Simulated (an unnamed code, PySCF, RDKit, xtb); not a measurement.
# CH6S2SeSi: which of the isomers drawn lies lowest?

Which of a sample of isomers of CH6S2SeSi is the most stable in the gas at 298.15 K, and what are its properties? The sample is small against all isomers, and the most stable one of this formula need not be in it. One structure proposed beforehand is put among the starts (marked given), to see whether the search confirms or beats it.

The funnel: GFN2-xTB relaxations, single points with a density functional, relaxations at r2SCAN-D4/def2-SVP, harmonic vibrations (at GFN2-xTB), and a last energy at a higher level. All values are calculated.

3 further runs of the same task are left out: 3 set aside as unsound or not needed.

## (1) Candidates

Isomers were drawn by moving bonds and hydrogen atoms under normal valences; this is a sample, not all of them. O–O, O–halogen and N–halogen bonds and N–N–N chains are not drawn. That gives 40 candidates.

c008 S[SiH2]C[Se]S; c021 SC[SiH2]S[SeH]; c080 CS[Se][SiH2]S; c097 S[SiH2][C@H](S)[SeH]; c119 C[SiH2]S[Se]S; c132 [SiH3][Se]C(S)S; c137 [SiH3]C(S)(S)[SeH]; c187 C[SiH2][Se]SS; c189 [SiH3]C[Se]SS; c215 C[Se]SS[SiH3]; c237 [SiH3]SSC[SeH]; c299 C[Si](S)(S)[SeH]; c305 SCS[SiH2][SeH]; c324 SS[SiH2]C[SeH]; c361 CSS[SiH2][SeH]; c404 [SiH3]CS[Se]S; c432 C[Si@H](S)[Se]S; c439 SC(S)[SiH2][SeH]; c457 SC[SiH2][Se]S; c462 S[SiH2]CS[SeH]; c480 [SiH3][C@H]([SeH])SS; c482 [SiH3][Se]CSS; c497 CS[Si@H](S)[SeH]; c517 C[SiH2]SS[SeH]; c526 C[Se][SiH2]SS; c590 [SiH3]S[Se]CS; c597 [SiH3][C@H](S)S[SeH]; c621 C[Si@H]([SeH])SS; c624 SC[Se][SiH2]S; c654 C[Se][SiH](S)S; c692 SC[Si@H](S)[SeH]; c743 SSC[SiH2][SeH]; c755 S[SiH](S)C[SeH]; c820 [SiH3][C@H](S)[Se]S; c890 [SiH3]SC[Se]S; c915 C[Se]S[SiH2]S; c924 CS[SiH2][Se]S; c926 CS[SiH2]S[SeH]; c974 C[Si@H](S)S[SeH]; c980 [SiH3]S[C@H](S)[SeH].

Candidates are built by distance geometry, with a force field where one applies, in up to four conformers (letters a to d). 4 starts with atoms placed at random are added, to find patterns that the rules miss.

## (2) First filter: tight binding

All 118 starts are relaxed the same way. One of them, c597b (drawn by moving bonds, embedded by distance geometry and UFF), in full:

start.xyz

```xyz
11
c597b
C      0.474988     1.565183     0.441137
S      1.419855     3.127117     0.431021
S      0.657741     0.782266    -1.138338
Se     0.128991    -1.302116    -0.320835
Si    -1.300357     1.998666     0.802192
H     -1.440743     2.671515     2.081225
H     -2.093084     0.732397     0.835163
H     -1.847318     2.811793    -0.314586
H      0.869931     0.971848     1.262414
H      2.668236     2.448980     0.356335
H      1.609095    -1.547921    -0.052568
```

Started as:

```sh
xtb start.xyz --gfn 2 --opt
```

Log, cut to the lines that bear on the results:

```text
* xtb version 6.7.1
[...]
          :  # basis functions                  50          :
[...]
          :  # electrons                        32          :
[...]
          :  Hamiltonian                  GFN2-xTB          :
[...]
          :  net charge                          0          :
          :  unpaired electrons                  0          :
[...]
   *** convergence criteria satisfied after 13 iterations ***
[...]
   *** GEOMETRY OPTIMIZATION CONVERGED AFTER 13 ITERATIONS ***
[...]
   *** convergence criteria satisfied after 3 iterations ***
[...]
         ::                     SUMMARY                     ::
         :::::::::::::::::::::::::::::::::::::::::::::::::::::
         :: total energy             -16.598115019717 Eh    ::
         :: gradient norm              0.000312126147 Eh/a0 ::
         :: HOMO-LUMO gap              3.294099829165 eV    ::
         ::.................................................::
         :: SCC energy               -16.686149039407 Eh    ::
         :: -> isotropic ES            0.019550349179 Eh    ::
         :: -> anisotropic ES          0.001495429895 Eh    ::
         :: -> anisotropic XC          0.006597796145 Eh    ::
         :: -> dispersion             -0.010915066848 Eh    ::
         :: repulsion energy           0.088034019689 Eh    ::
         :: add. restraining           0.000000000000 Eh    ::
         :: total charge               0.000000000000 e     ::
         :::::::::::::::::::::::::::::::::::::::::::::::::::::
[...]
        16        2.0000           -0.3799558             -10.3391 (HOMO)
        17                         -0.2588998              -7.0450 (LUMO)
[...]
          | TOTAL ENERGY              -16.598115019717 Eh   |
          | GRADIENT NORM               0.000312126147 Eh/α |
          | HOMO-LUMO GAP               3.294099829165 eV   |
           -------------------------------------------------
[...]
```

## (3) Distinct minima at GFN2-xTB

118 of the 118 relaxations converged; 3 ended on a minimum already found. 115 distinct structures remain, the lowest 22 here:

| label | start | SMILES after | spin | energy (kcal/mol) |
| --- | --- | --- | --- | --- |
| c119b | drawn | C[SiH2]S[Se]S | singlet | 0.0 |
| c119a | drawn | C[SiH2]S[Se]S | singlet | 1.0 |
| c080a | drawn | CS[Se][SiH2]S | singlet | 1.2 |
| c080c | drawn | CS[Se][SiH2]S | singlet | 1.7 |
| c915c | drawn | C[Se]S[SiH2]S | singlet | 2.3 |
| c915a | drawn | C[Se]S[SiH2]S | singlet | 2.5 |
| c915b | drawn | C[Se]S[SiH2]S | singlet | 2.7 |
| c080b | drawn | CS[Se][SiH2]S | singlet | 3.5 |
| c432a | drawn | C[Si@H](S)[Se]S | singlet | 3.5 |
| c924b | drawn | CS[SiH2][Se]S | singlet | 3.9 |
| c924a | drawn | CS[SiH2][Se]S | singlet | 4.2 |
| c924c | drawn | CS[SiH2][Se]S | singlet | 4.5 |
| c215a | drawn | C[Se]SS[SiH3] | singlet | 4.5 |
| c432b | drawn | C[Si@H](S)[Se]S | singlet | 4.7 |
| c432c | drawn | C[Si@H](S)[Se]S | singlet | 5.3 |
| c654b | drawn | C[Se][SiH](S)S | singlet | 5.4 |
| c654c | drawn | C[Se][SiH](S)S | singlet | 5.5 |
| c215b | drawn | C[Se]SS[SiH3] | singlet | 5.9 |
| c497b | drawn | CS[Si@H](S)[SeH] | singlet | 6.1 |
| c654a | given | C[Se][SiH](S)S | singlet | 6.4 |
| c974a | drawn | C[Si@H](S)S[SeH] | singlet | 6.6 |
| c926b | drawn | CS[SiH2]S[SeH] | singlet | 6.6 |

## (4) Screening with a density functional

A choice of the minima (the low ones first, few conformers of a pattern, up to a cap) and the lowest that fell apart get a single point at r2SCAN-D4/def2-SVP on the tight-binding geometry, and one at HF/STO-3G for comparison. The lowest singlets are also tried as triplets at the same geometry (label ending in t). Within 30 kcal/mol but not screened, among others: c915b, c080b, c924c, c432c, c654c, c215b, c497b, c654a, c974a, c926b and 63 more. The first, c119b:

input.yaml

```yaml
crystal:
  periodic: [false, false, false]
  atoms:
    - {symbol: C, position_ang: [-2.470068, -0.971763, -1.308147]}
    - {symbol: S, position_ang: [0.429315, -1.945325, -0.260684]}
    - {symbol: S, position_ang: [2.266232, 0.184281, 1.706730]}
    - {symbol: Se, position_ang: [1.467055, -1.845571, 1.659888]}
    - {symbol: Si, position_ang: [-1.462584, -0.993298, 0.287071]}
    - {symbol: H, position_ang: [-1.980446, -0.384300, -2.080118]}
    - {symbol: H, position_ang: [-3.448645, -0.539207, -1.127584]}
    - {symbol: H, position_ang: [-2.612840, -1.975124, -1.700267]}
    - {symbol: H, position_ang: [-1.113326, 0.336810, 0.781003]}
    - {symbol: H, position_ang: [-2.028042, -1.827996, 1.345026]}
    - {symbol: H, position_ang: [3.388661, -0.040138, 1.019052]}
basis:
  gaussian:
    orbitals: def2-SVP
hamiltonian:
  xc: r2scan
  dispersion: d4
scf:
  lower_state_search: off
```

Started as:

```sh
dft run input.yaml --threads 2 --pin off --max-ram 4350MiB --events-out events.jsonl --progress --plain --runs-dir runs
```

Log, cut to the lines that bear on the results:

```text
Warning: RAYON_NUM_THREADS=2 ignored (pool sized by the plan → 2); use --threads N
Functional definition: r2SCAN
  name "r2SCAN"
[...]
1458 factors; their error is unknown
[...]
mean field -96013.22590160 eV, -3528.4209717817 hartree, gradient 4.0e-6 eV, S^2 0.000000; 0 other end points of the search recorded, 0 dependent functions left out
reference -96013.22591216 eV, -3528.4209721700 hartree; 46, 46 occupied and 84, 84 virtual orbitals, 1458 factors
Total energy: -96013.31103723 eV, -3528.4241004584 hartree
Checks for a lower state left out: stability, starts, cluster_reference, orbital_swaps, neighbouring_geometries, increment
```

It took 2.9 s on 2 threads of Arm Neoverse V2, shared host; peak memory 0.18 GiB.

Relative energies in kcal/mol, each column from its lowest structure that stays in one piece:

| label | SMILES | spin | GFN2-xTB | HF/STO-3G | r2SCAN-D4/def2-SVP |
| --- | --- | --- | --- | --- | --- |
| c654b | C[Se][SiH](S)S | singlet | 5.4 | 0.0 | 0.0 |
| c432b | C[Si@H](S)[Se]S | singlet | 4.7 | 0.5 | 7.8 |
| c432a | C[Si@H](S)[Se]S | singlet | 3.5 | 1.6 | 9.7 |
| c915c | C[Se]S[SiH2]S | singlet | 2.3 | 12.7 | 18.3 |
| c080a | CS[Se][SiH2]S | singlet | 1.2 | 8.7 | 20.7 |
| c915a | C[Se]S[SiH2]S | singlet | 2.5 | 13.6 | 21.1 |
| c080c | CS[Se][SiH2]S | singlet | 1.7 | 7.9 | 21.9 |
| c924a | CS[SiH2][Se]S | singlet | 4.2 | 8.3 | 22.8 |
| c924b | CS[SiH2][Se]S | singlet | 3.9 | 9.1 | 23.5 |
| c119b | C[SiH2]S[Se]S | singlet | 0.0 | 12.7 | 24.6 |
| c119a | C[SiH2]S[Se]S | singlet | 1.0 | 13.0 | 24.8 |
| c215a | C[Se]SS[SiH3] | singlet | 4.5 | 25.9 | 40.6 |
| c359 | [CH2]1[Si][Se]1.[SH2].[SH2] ‡ | singlet | 74.5 | 98.5 | 68.6 |
| c432bt | C[Si@H](S)[Se]S | triplet | – | – | 88.6 |
| c654bt | C[Se][SiH](S)S | triplet | – | – | 106.7 |

‡ marks the bonded skeleton alone, with all bonds drawn single: no Lewis structure was assigned that passes a check against the bond lengths.

Measured from c654b, GFN2-xTB misplaces c215a by 42 kcal/mol against r2SCAN-D4/def2-SVP, so minima dropped on its energies alone could hide the lowest isomer.

## (5) Refinement at r2SCAN-D4/def2-SVP

4 candidates are relaxed at r2SCAN-D4/def2-SVP (chosen among the lowest in one piece). The first, c654b:

input.yaml

```yaml
crystal:
  periodic: [false, false, false]
  atoms:
    - {symbol: C, position_ang: [-1.689602, 1.138284, 1.642484]}
    - {symbol: S, position_ang: [2.119421, 2.945996, -1.164054]}
    - {symbol: S, position_ang: [0.829109, -0.327756, -0.597479]}
    - {symbol: Se, position_ang: [-0.938580, 2.651841, 0.651270]}
    - {symbol: Si, position_ang: [1.058998, 1.671393, 0.206426]}
    - {symbol: H, position_ang: [-1.589700, 0.232606, 1.049642]}
    - {symbol: H, position_ang: [-2.738819, 1.356514, 1.817667]}
    - {symbol: H, position_ang: [-1.168076, 1.033391, 2.590328]}
    - {symbol: H, position_ang: [1.869279, 1.431159, 1.391827]}
    - {symbol: H, position_ang: [3.068195, 2.065628, -1.445791]}
    - {symbol: H, position_ang: [0.288160, 0.034927, -1.751062]}
basis:
  gaussian: {orbitals: def2-SVP}
hamiltonian: {xc: {name: r2SCAN}, dispersion: d4}
scf: {lower_state_search: "off"}
relax: {f_tol: 0.006}
```

Started as:

```sh
dft run input.yaml --threads 2 --pin off --max-ram 4350MiB --events-out events.jsonl --progress --plain --runs-dir runs
```

Log, cut to the lines that bear on the results:

```text
Warning: RAYON_NUM_THREADS=2 ignored (pool sized by the plan → 2); use --threads N
[...]
[... 2 set-up lines as earlier in the session ...]
[...]
1458 factors; their error is unknown
[...]
mean field -96014.28971004 eV, -3528.4600660209 hartree, gradient 2.2e-6 eV, S^2 0.000000; 0 other end points of the search recorded, 0 dependent functions left out
[...]
reference -96014.28971989 eV, -3528.4600663830 hartree; 46, 46 occupied and 84, 84 virtual orbitals, 1458 factors
[...]
Atom 7 at    -1.151707     1.119756     2.625279 Å, force     0.000117     0.001937    -0.002021 eV/Å
Atom 8 at     1.847919     1.336805     1.384142 Å, force    -0.003422     0.000387    -0.005251 eV/Å
Atom 9 at     3.159426     2.214969    -1.289642 Å, force    -0.000918    -0.000267    -0.000190 eV/Å
Atom 10 at     0.170574     0.011757    -1.760005 Å, force    -0.000833     0.001294    -0.001338 eV/Å
Dipole moment:    -0.056833    -0.239884     0.106306 e Å
Checks for a lower state left out: stability, starts, cluster_reference, orbital_swaps, neighbouring_geometries, increment
```

It took 32 s on 2 threads of Arm Neoverse V2, shared host; peak memory 0.19 GiB.

Energy change by step (eV): 0.0000, -0.0229, -0.0732, -0.0716, -0.0815, -0.0821, -0.0823, -0.0824, -0.0824.

After the run. Bond lengths: C1–Se4 1.969 Å, S2–Si5 2.149 Å, S3–Si5 2.155 Å, Se4–Si5 2.272 Å, C1–H6 1.098 Å, C1–H7 1.098 Å, C1–H8 1.098 Å, Si5–H9 1.492 Å, S2–H10 1.353 Å, S3–H11 1.353 Å. Some angles: C1–Se4–Si5 96.0°, S2–Si5–S3 113.9°, S2–Si5–Se4 102.9°, S3–Si5–Se4 113.4°, Se4–C1–H6 109.8°, Se4–C1–H7 106.1°, Se4–C1–H8 110.5°, S2–Si5–H9 112.4°, S3–Si5–H9 101.8°, Se4–Si5–H9 112.8°.

## (6) After refinement

| label | spin | r2SCAN-D4/def2-SVP (kcal/mol) | r2SCAN-D4/def2-SVP, relaxed (kcal/mol) | time |
| --- | --- | --- | --- | --- |
| c654b | singlet | 0.0 | 0.0 | 32 s |
| c432b | singlet | 7.8 | 6.7 | 39 s |
| c432a | singlet | 9.7 | 7.3 | 40 s |
| c915c | singlet | 18.3 | 17.4 | 34 s |

c654b: Bond lengths: C1–Se4 1.969 Å, S2–Si5 2.149 Å, S3–Si5 2.155 Å, Se4–Si5 2.272 Å, C1–H6 1.098 Å, C1–H7 1.098 Å, C1–H8 1.098 Å, Si5–H9 1.492 Å, S2–H10 1.353 Å, S3–H11 1.353 Å. Some angles: C1–Se4–Si5 96.0°, S2–Si5–S3 113.9°, S2–Si5–Se4 102.9°, S3–Si5–Se4 113.4°, Se4–C1–H6 109.8°, Se4–C1–H7 106.1°, Se4–C1–H8 110.5°, S2–Si5–H9 112.4°, S3–Si5–H9 101.8°, Se4–Si5–H9 112.8°.

c432b: Bond lengths: S3–Se4 2.240 Å, C1–Si5 1.865 Å, S2–Si5 2.157 Å, Se4–Si5 2.305 Å, C1–H6 1.101 Å, C1–H7 1.102 Å, C1–H8 1.101 Å, Si5–H9 1.495 Å, S2–H10 1.352 Å, S3–H11 1.356 Å. Some angles: S3–Se4–Si5 95.5°, C1–Si5–S2 106.3°, C1–Si5–Se4 112.1°, S2–Si5–Se4 111.5°, Se4–S3–H11 96.5°, C1–Si5–H9 113.3°, S2–Si5–H9 110.7°, Se4–Si5–H9 103.1°, Si5–C1–H6 110.2°, Si5–C1–H7 110.7°.

c432a: Bond lengths: S3–Se4 2.246 Å, C1–Si5 1.866 Å, S2–Si5 2.155 Å, Se4–Si5 2.303 Å, C1–H6 1.101 Å, C1–H7 1.102 Å, C1–H8 1.101 Å, Si5–H9 1.491 Å, S2–H10 1.352 Å, S3–H11 1.355 Å. Some angles: S3–Se4–Si5 94.5°, C1–Si5–S2 107.4°, C1–Si5–Se4 111.8°, S2–Si5–Se4 106.3°, Se4–S3–H11 96.8°, C1–Si5–H9 111.7°, S2–Si5–H9 111.4°, Se4–Si5–H9 108.1°, Si5–C1–H6 109.6°, Si5–C1–H7 110.6°.

c915c: Bond lengths: C1–Se4 1.953 Å, S2–Se4 2.237 Å, S2–Si5 2.154 Å, S3–Si5 2.154 Å, C1–H6 1.098 Å, C1–H7 1.101 Å, C1–H8 1.098 Å, Si5–H9 1.486 Å, Si5–H10 1.494 Å, S3–H11 1.353 Å. Some angles: C1–Se4–S2 99.0°, Se4–S2–Si5 98.4°, S2–Si5–S3 114.8°, Se4–C1–H6 109.7°, Se4–C1–H7 105.7°, Se4–C1–H8 110.0°, S2–Si5–H9 111.3°, S2–Si5–H10 104.2°, S3–Si5–H9 104.3°, S3–Si5–H10 110.6°.

## (7) Vibrations and thermal terms

The lowest few in one piece go on as finalists (c915c drops out). In this search the thermal terms come from GFN2-xTB at its own nearest minimum. The first, c654b:

start.xyz

```xyz
11
c654b
C     -1.669007     1.160550     1.657646
S      2.049575     2.980186    -1.174789
S      0.872675    -0.393454    -0.676455
Se    -0.928121     2.602039     0.540000
Si     1.067221     1.592346     0.138770
H     -1.583430     0.200018     1.132246
H     -2.726741     1.409010     1.814066
H     -1.151707     1.119756     2.625279
H      1.847919     1.336805     1.384142
H      3.159426     2.214969    -1.289642
H      0.170574     0.011757    -1.760005
```

Started as:

```sh
xtb start.xyz --gfn 2 --ohess tight
```

Log, cut to the lines that bear on the results:

```text
[...]
         ::                     SUMMARY                     ::
         :::::::::::::::::::::::::::::::::::::::::::::::::::::
         :: total energy             -16.660288471781 Eh    ::
         :: gradient norm              0.000652121935 Eh/a0 ::
         :: HOMO-LUMO gap              3.961965805779 eV    ::
         ::.................................................::
         :: SCC energy               -16.767304188918 Eh    ::
         :: -> isotropic ES            0.031402653479 Eh    ::
         :: -> anisotropic ES          0.001368276234 Eh    ::
         :: -> anisotropic XC          0.003787059240 Eh    ::
         :: -> dispersion             -0.010075084360 Eh    ::
         :: repulsion energy           0.107015717137 Eh    ::
         :: add. restraining           0.000000000000 Eh    ::
         :: total charge              -0.000000000000 e     ::
         :::::::::::::::::::::::::::::::::::::::::::::::::::::
[...]
          | TOTAL ENERGY              -16.660288471837 Eh   |
          | TOTAL ENTHALPY            -16.586032859595 Eh   |
          | TOTAL FREE ENERGY         -16.634045015815 Eh   |
          | GRADIENT NORM               0.000652158409 Eh/α |
[...]
```

## (8) Thermal terms of the finalists

As xtb prints them, at 298.15 K, with its own treatment of low modes:

| label | SMILES | spin | lowest mode (cm⁻¹) | zero-point (kcal/mol) | G − E (kcal/mol) |
| --- | --- | --- | --- | --- | --- |
| c654b | C[Se][SiH](S)S | singlet | 43 | 39.7 | 16.5 |
| c432b | C[Si@H](S)[Se]S | singlet | 23 | 39.6 | 16.3 |
| c432a | C[Si@H](S)[Se]S | singlet | 32 | 39.6 | 16.4 |

## (9) The final energy

Each finalist gets a single point at CCSD(T)/def2-SVP + MP2/def2-TZVPP - MP2/def2-SVP.

c654b, CCSD(T)/def2-SVP:

input.yaml

```yaml
crystal:
  periodic: [false, false, false]
  atoms:
    - symbol: C
      position_ang: [-1.669007, 1.160550, 1.657646]
    - symbol: S
      position_ang: [2.049575, 2.980186, -1.174789]
    - symbol: S
      position_ang: [0.872675, -0.393454, -0.676455]
    - symbol: Se
      position_ang: [-0.928121, 2.602039, 0.540000]
    - symbol: Si
      position_ang: [1.067221, 1.592346, 0.138770]
    - symbol: H
      position_ang: [-1.583430, 0.200018, 1.132246]
    - symbol: H
      position_ang: [-2.726741, 1.409010, 1.814066]
    - symbol: H
      position_ang: [-1.151707, 1.119756, 2.625279]
    - symbol: H
      position_ang: [1.847919, 1.336805, 1.384142]
    - symbol: H
      position_ang: [3.159426, 2.214969, -1.289642]
    - symbol: H
      position_ang: [0.170574, 0.011757, -1.760005]
basis:
  gaussian: {orbitals: def2-SVP}
correlation: {method: ccsd_t, frozen_orbitals: {C: 1, Si: 5, Se: 9, S: 5, H: 0}}
```

Started as:

```sh
dft run input.yaml --threads 2 --pin off --max-ram 4350MiB --events-out events.jsonl --progress --plain --runs-dir runs
```

Log, cut to the lines that bear on the results:

```text
Warning: RAYON_NUM_THREADS=2 ignored (pool sized by the plan → 2); use --threads N
Functional definition: HF
  name "HF"
[...]
1255 factors; integrals over basis functions are off by at most 1.4e-3 eV
[...]
mean field -95909.69834651 eV, -3524.6164043058 hartree, gradient 5.7e-6 eV, S^2 0.000000; 0 other end points of the search recorded, 0 dependent functions left out
25 core orbitals not correlated: weight in the atoms' cores, before any rotation towards them, 1.000 or more for the frozen orbitals, at most 0.000 for the correlated occupied ones
reference -95909.69834651 eV, -3524.6164043058 hartree; 21, 21 occupied and 84, 84 virtual orbitals, 1255 factors
second order -20.14649199 eV of doubles, -0.00000000 eV of singles
cycle   1  -21.09814736 eV  change   -9.5e-1 eV  update   1.0e-1
[...]
cycle   8  -21.75449514 eV  change   -4.7e-5 eV  update   3.8e-5
perturbative correction -0.65476182 eV, -0.0240620529 hartree
Total energy: -95932.10760347 eV, -3525.4399293094 hartree
```

Wall time 21 s (2 threads of Arm Neoverse V2, shared host); peak memory 0.72 GiB.

## (10) c654b at MP2/def2-TZVPP

input.yaml

```yaml
crystal:
  periodic: [false, false, false]
  atoms:
    - {symbol: C, position_ang: [-1.669007, 1.160550, 1.657646]}
    - {symbol: S, position_ang: [2.049575, 2.980186, -1.174789]}
    - {symbol: S, position_ang: [0.872675, -0.393454, -0.676455]}
    - {symbol: Se, position_ang: [-0.928121, 2.602039, 0.540000]}
    - {symbol: Si, position_ang: [1.067221, 1.592346, 0.138770]}
    - {symbol: H, position_ang: [-1.583430, 0.200018, 1.132246]}
    - {symbol: H, position_ang: [-2.726741, 1.409010, 1.814066]}
    - {symbol: H, position_ang: [-1.151707, 1.119756, 2.625279]}
    - {symbol: H, position_ang: [1.847919, 1.336805, 1.384142]}
    - {symbol: H, position_ang: [3.159426, 2.214969, -1.289642]}
    - {symbol: H, position_ang: [0.170574, 0.011757, -1.760005]}
basis:
  gaussian: {orbitals: def2-TZVPP}
total_charge: 0
correlation: {method: mp2, frozen_orbitals: {C: 1, Si: 5, Se: 9, S: 5, H: 0}}
```

Started as:

```sh
dft run input.yaml --threads 2 --pin off --max-ram 4350MiB --events-out events.jsonl --progress --plain --runs-dir runs
```

Log, cut to the lines that bear on the results:

```text
Warning: RAYON_NUM_THREADS=2 ignored (pool sized by the plan → 2); use --threads N
[... 2 set-up lines as earlier in the session ...]
[...]
1696 factors; integrals over basis functions are off by at most 1.1e-3 eV
[...]
mean field -95929.45175052 eV, -3525.3423285138 hartree, gradient 2.1e-6 eV, S^2 0.000000; 0 other end points of the search recorded, 0 dependent functions left out
25 core orbitals not correlated: weight in the atoms' cores, before any rotation towards them, 1.000 or more for the frozen orbitals, at most 0.000 for the correlated occupied ones
reference -95929.45175052 eV, -3525.3423285138 hartree; 21, 21 occupied and 243, 243 virtual orbitals, 1696 factors
second order -25.31288736 eV of doubles, -0.00000000 eV of singles
Total energy: -95954.76463788 eV, -3526.2725599665 hartree
```

It took 10 s on 2 threads of Arm Neoverse V2, shared host; peak memory 0.85 GiB.

(Part 1 of 2 ends here.)
